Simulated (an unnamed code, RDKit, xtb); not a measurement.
# C4H13AlSi: ranking a sample of isomers, part 2 of 2

Which of a sample of isomers of C4H13AlSi is the most stable in the gas at 298.15 K, and what are its properties? The sample is small against all isomers, and the most stable one of this formula need not be in it.

The steps go on from the part before.

**9. Last filter: a higher level**

Each finalist gets a single point at CCSD(T)/def2-SVP + MP2/def2-TZVPP - MP2/def2-SVP.

c411d, CCSD(T)/def2-SVP:

File input.yaml:

```yaml
basis:
  gaussian:
    orbitals: def2-SVP
crystal:
  periodic: [false, false, false]
  atoms:
    - symbol: C
      position_ang: [0.555643, -0.795915, -1.380320]
    - symbol: C
      position_ang: [0.455471, 0.436613, -0.477904]
    - symbol: C
      position_ang: [0.388527, 0.116182, 1.022593]
    - symbol: C
      position_ang: [-1.190884, 2.722228, 1.718565]
    - symbol: Al
      position_ang: [-1.379968, 3.171211, -0.182728]
    - symbol: Si
      position_ang: [0.285454, 1.635397, 2.162388]
    - symbol: H
      position_ang: [0.589817, -0.517743, -2.445820]
    - symbol: H
      position_ang: [-0.305696, -1.468014, -1.233410]
    - symbol: H
      position_ang: [1.468360, -1.371110, -1.153221]
    - symbol: H
      position_ang: [1.307110, 1.109844, -0.681584]
    - symbol: H
      position_ang: [-0.458059, 0.996274, -0.785291]
    - symbol: H
      position_ang: [1.282292, -0.465247, 1.314175]
    - symbol: H
      position_ang: [-0.475793, -0.542076, 1.228957]
    - symbol: H
      position_ang: [1.545459, 2.429337, 2.005691]
    - symbol: H
      position_ang: [0.223155, 1.161804, 3.581349]
    - symbol: H
      position_ang: [-1.078622, 3.662708, 2.291402]
    - symbol: H
      position_ang: [-2.114536, 2.231833, 2.074876]
    - symbol: H
      position_ang: [-0.332980, 4.139717, -0.881964]
    - symbol: H
      position_ang: [-2.626708, 2.638623, -1.012795]
total_charge: 0
magnetization:
  spin_polarized: false
  initial_magnetization: 0
correlation:
  method: ccsd_t
  frozen_orbitals: {H: 0, Al: 5, Si: 5, C: 1}
```

Run with:

```bash
$ dft run input.yaml --threads 4 --pin off --max-ram 7830MiB --events-out events.jsonl --progress --plain --runs-dir runs
```

The log of the run, shortened:

```text
Warning: RAYON_NUM_THREADS=4 ignored (pool sized by the plan → 4); use --threads N
Functional definition: HF
  name "HF"
[...]
1589 factors; integrals over basis functions are off by at most 1.2e-3 eV
[...]
mean field -18765.32686884 eV, -689.6130428344 hartree, gradient 1.3e-6 eV, S^2 0.000000; 0 other end points of the search recorded, 0 dependent functions left out
14 core orbitals not correlated: weight in the atoms' cores, before any rotation towards them, 1.000 or more for the frozen orbitals, at most 0.000 for the correlated occupied ones
reference -18765.32686884 eV, -689.6130428344 hartree; 18, 18 occupied and 125, 125 virtual orbitals, 1589 factors
second order -20.41773784 eV of doubles, -0.00000000 eV of singles
cycle   1  -22.10064614 eV  change    -1.7e0 eV  update   1.0e-1
[...]
cycle   8  -22.85531905 eV  change    3.8e-6 eV  update   3.1e-5
perturbative correction -0.67552873 eV, -0.0248252229 hartree
Total energy: -18788.85771662 eV, -690.4777855406 hartree
```

Run time: 49 s. Hardware: 4 threads of Arm Neoverse N1, shared host; peak memory 1.4 GiB.

**10. c411d at MP2/def2-TZVPP**

File input.yaml:

```yaml
crystal:
  periodic: [false, false, false]
  atoms:
    - {symbol: C, position_ang: [0.555643, -0.795915, -1.380320]}
    - {symbol: C, position_ang: [0.455471, 0.436613, -0.477904]}
    - {symbol: C, position_ang: [0.388527, 0.116182, 1.022593]}
    - {symbol: C, position_ang: [-1.190884, 2.722228, 1.718565]}
    - {symbol: Al, position_ang: [-1.379968, 3.171211, -0.182728]}
    - {symbol: Si, position_ang: [0.285454, 1.635397, 2.162388]}
    - {symbol: H, position_ang: [0.589817, -0.517743, -2.445820]}
    - {symbol: H, position_ang: [-0.305696, -1.468014, -1.233410]}
    - {symbol: H, position_ang: [1.468360, -1.371110, -1.153221]}
    - {symbol: H, position_ang: [1.307110, 1.109844, -0.681584]}
    - {symbol: H, position_ang: [-0.458059, 0.996274, -0.785291]}
    - {symbol: H, position_ang: [1.282292, -0.465247, 1.314175]}
    - {symbol: H, position_ang: [-0.475793, -0.542076, 1.228957]}
    - {symbol: H, position_ang: [1.545459, 2.429337, 2.005691]}
    - {symbol: H, position_ang: [0.223155, 1.161804, 3.581349]}
    - {symbol: H, position_ang: [-1.078622, 3.662708, 2.291402]}
    - {symbol: H, position_ang: [-2.114536, 2.231833, 2.074876]}
    - {symbol: H, position_ang: [-0.332980, 4.139717, -0.881964]}
    - {symbol: H, position_ang: [-2.626708, 2.638623, -1.012795]}
basis:
  gaussian:
    orbitals: def2-TZVPP
correlation:
  method: mp2
  frozen_orbitals: {H: 0, Al: 5, Si: 5, C: 1}
```

Run with:

```bash
$ dft run input.yaml --threads 4 --pin off --max-ram 7830MiB --events-out events.jsonl --progress --plain --runs-dir runs
```

The log of the run:

```text
Warning: RAYON_NUM_THREADS=4 ignored (pool sized by the plan → 4); use --threads N
[... 2 set-up lines as earlier in the session ...]
  exchange = exact_x
  correlation = 0
2224 factors; integrals over basis functions are off by at most 1.1e-3 eV
mean field evaluation 1: about -18769.4416 eV, gradient 4.3e1 eV
mean field evaluation 2: about -18769.6950 eV, gradient 4.3e1 eV
mean field evaluation 4: about -18774.9595 eV, gradient 4.6e0 eV
mean field evaluation 8: about -18775.0450 eV, gradient 2.3e-1 eV
mean field -18775.04526119 eV, -689.9701871660 hartree, gradient 5.3e-6 eV, S^2 0.000000; 0 other end points of the search recorded, 0 dependent functions left out
14 core orbitals not correlated: weight in the atoms' cores, before any rotation towards them, 1.000 or more for the frozen orbitals, at most 0.000 for the correlated occupied ones
reference -18775.04526119 eV, -689.9701871660 hartree; 18, 18 occupied and 358, 358 virtual orbitals, 2224 factors
second order -25.05826338 eV of doubles, -0.00000000 eV of singles
Total energy: -18800.10352457 eV, -690.8910613601 hartree
```

Wall time 17 s (4 threads of Arm Neoverse N1, shared host); peak memory 1.5 GiB.

**11. c539c at CCSD(T)/def2-SVP**

File input.yaml:

```yaml
crystal:
  periodic: [false, false, false]
  atoms:
    - {symbol: C, position_ang: [-0.442225, -0.705643, 1.704355]}
    - {symbol: C, position_ang: [1.614362, -0.412418, -1.075506]}
    - {symbol: C, position_ang: [2.769973, -0.853479, -0.141405]}
    - {symbol: C, position_ang: [1.718974, -1.139256, -2.440204]}
    - {symbol: Al, position_ang: [-0.158760, -0.773004, -0.237728]}
    - {symbol: Si, position_ang: [1.743711, 1.458983, -1.367891]}
    - {symbol: H, position_ang: [-0.448725, -1.730023, 2.121928]}
    - {symbol: H, position_ang: [0.332377, -0.141094, 2.248529]}
    - {symbol: H, position_ang: [-1.424196, -0.267951, 1.953650]}
    - {symbol: H, position_ang: [-1.370189, -1.162746, -1.196126]}
    - {symbol: H, position_ang: [2.735507, -0.359496, 0.843924]}
    - {symbol: H, position_ang: [2.754589, -1.943573, 0.042824]}
    - {symbol: H, position_ang: [3.760842, -0.629955, -0.581349]}
    - {symbol: H, position_ang: [0.912637, -0.854278, -3.136276]}
    - {symbol: H, position_ang: [2.679736, -0.925557, -2.946708]}
    - {symbol: H, position_ang: [1.668075, -2.237437, -2.323573]}
    - {symbol: H, position_ang: [3.037123, 1.810804, -2.037054]}
    - {symbol: H, position_ang: [1.670726, 2.210895, -0.075305]}
    - {symbol: H, position_ang: [0.625144, 1.945963, -2.236215]}
basis:
  gaussian: {orbitals: def2-SVP}
correlation: {method: ccsd_t, frozen_orbitals: {H: 0, Al: 5, Si: 5, C: 1}}
```

Run with:

```bash
$ dft run input.yaml --threads 4 --pin off --max-ram 7830MiB --events-out events.jsonl --progress --plain --runs-dir runs
```

The log of the run, shortened:

```text
Warning: RAYON_NUM_THREADS=4 ignored (pool sized by the plan → 4); use --threads N
[... 2 set-up lines as earlier in the session ...]
[...]
1585 factors; integrals over basis functions are off by at most 1.3e-3 eV
[...]
mean field -18764.94890500 eV, -689.5991529195 hartree, gradient 1.9e-6 eV, S^2 0.000000; 0 other end points of the search recorded, 0 dependent functions left out
14 core orbitals not correlated: weight in the atoms' cores, before any rotation towards them, 1.000 or more for the frozen orbitals, at most 0.000 for the correlated occupied ones
reference -18764.94890500 eV, -689.5991529195 hartree; 18, 18 occupied and 125, 125 virtual orbitals, 1585 factors
second order -20.54298581 eV of doubles, -0.00000000 eV of singles
cycle   1  -22.17913648 eV  change    -1.6e0 eV  update   1.0e-1
[...]
cycle   8  -22.95070774 eV  change   -2.7e-6 eV  update   3.5e-5
perturbative correction -0.69306863 eV, -0.0254698024 hartree
Total energy: -18788.59268137 eV, -690.4680456749 hartree
```

Wall time 48 s (4 threads of Arm Neoverse N1, shared host); peak memory 1.4 GiB.

**12. Free energies and the winner**

Energies in kcal/mol from c411d; G adds the thermal terms to the CCSD(T)/def2-SVP + MP2/def2-TZVPP - MP2/def2-SVP energy. The columns left of the relaxed level are at the tight-binding geometries.

| label | SMILES | spin | GFN2-xTB | HF/STO-3G | r2SCAN-D4/def2-SVP | B3LYP/def2-SVP | HF/def2-SVP | MP2/def2-SVP | CCSD(T)/def2-SVP + MP2/def2-TZVPP - MP2/def2-SVP | G | share at equilibrium | T1 |
| --- | --- | --- | --- | --- | --- | --- | --- | --- | --- | --- | --- | --- |
| c411d | CCC[SiH2][CH2][AlH2] | singlet | 0.0 | 0.0 | 0.0 | 0.0 | 0.0 | 0.0 | 0.0 | 0.0 | 99.9 % | 0.009 |
| c539c | [CH3][AlH][C](C)(C)[SiH3] | singlet | 15.6 | 0.4 | 7.7 | 7.3 | 8.7 | 5.8 | 6.3 | 3.9 | 0.1 % | 0.010 |
| c395a | CC[C@](C)([AlH2])[SiH3] | singlet | 4.0 | 16.2 | 18.6 | 17.1 | 17.4 | 13.8 | 16.2 | 14.5 | < 0.1 % | 0.009 |

Lowest found: c411d, `CCC[SiH2][CH2][AlH2]`, a singlet. Some bond lengths: C1–C2 1.531 Å, C2–C3 1.536 Å, C4–Al5 1.963 Å, C3–Si6 1.902 Å, C4–Si6 1.886 Å, C1–H7 1.102 Å, C1–H8 1.102 Å, C1–H9 1.102 Å, C2–H10 1.105 Å, C2–H11 1.115 Å, C3–H12 1.105 Å, C3–H13 1.106 Å, Si6–H14 1.498 Å, Si6–H15 1.497 Å, C4–H16 1.107 Å, C4–H17 1.105 Å. Some angles: C1–C2–C3 114.3°, C2–C3–Si6 114.9°, Al5–C4–Si6 115.8°, C3–Si6–C4 111.2°, C1–C2–H10 109.4°, C1–C2–H11 107.2°, C3–C2–H10 109.9°, C3–C2–H11 109.8°, C2–C1–H7 111.6°, C2–C1–H8 111.2°.

```xyz
19

C     0.5556   -0.7959   -1.3803
C     0.4555    0.4366   -0.4779
C     0.3885    0.1162    1.0226
C    -1.1909    2.7222    1.7186
Al   -1.3800    3.1712   -0.1827
Si    0.2855    1.6354    2.1624
H     0.5898   -0.5177   -2.4458
H    -0.3057   -1.4680   -1.2334
H     1.4684   -1.3711   -1.1532
H     1.3071    1.1098   -0.6816
H    -0.4581    0.9963   -0.7853
H     1.2823   -0.4652    1.3142
H    -0.4758   -0.5421    1.2290
H     1.5455    2.4293    2.0057
H     0.2232    1.1618    3.5813
H    -1.0786    3.6627    2.2914
H    -2.1145    2.2318    2.0749
H    -0.3330    4.1397   -0.8820
H    -2.6267    2.6386   -1.0128
```

**13. Results**

This closing draws on all 2 parts.

```
                                 quantity                                                                     value
                   lowest structure found                                             CCC[SiH2][CH2][AlH2], singlet
                            next finalist              [CH3][AlH][C](C)(C)[SiH3], singlet, 3.9 kcal/mol higher in G
share at equilibrium, among the finalists                                                                    99.9 %
                                   funnel  14 starts, 13 minima at GFN2-xTB, 10 screening runs, 4 relaxed, 3 ranked
```

**Reading.** `CCC[SiH2][CH2][AlH2]` comes out lowest. Among the finalists first place is clear (3.9 kcal/mol); structures outside the list aren't covered. GFN2-xTB, HF/STO-3G, r2SCAN-D4/def2-SVP, B3LYP/def2-SVP, HF/def2-SVP and MP2/def2-SVP already put its bonding pattern lowest among the structures in one piece. 5 minima inside the window were never screened. Lowest found is not proven lowest: the search is finite, and each finalist counts with one conformer. Only 4 drawn patterns were tried, so whole families of isomers are missing, and the result ranks this sample alone.
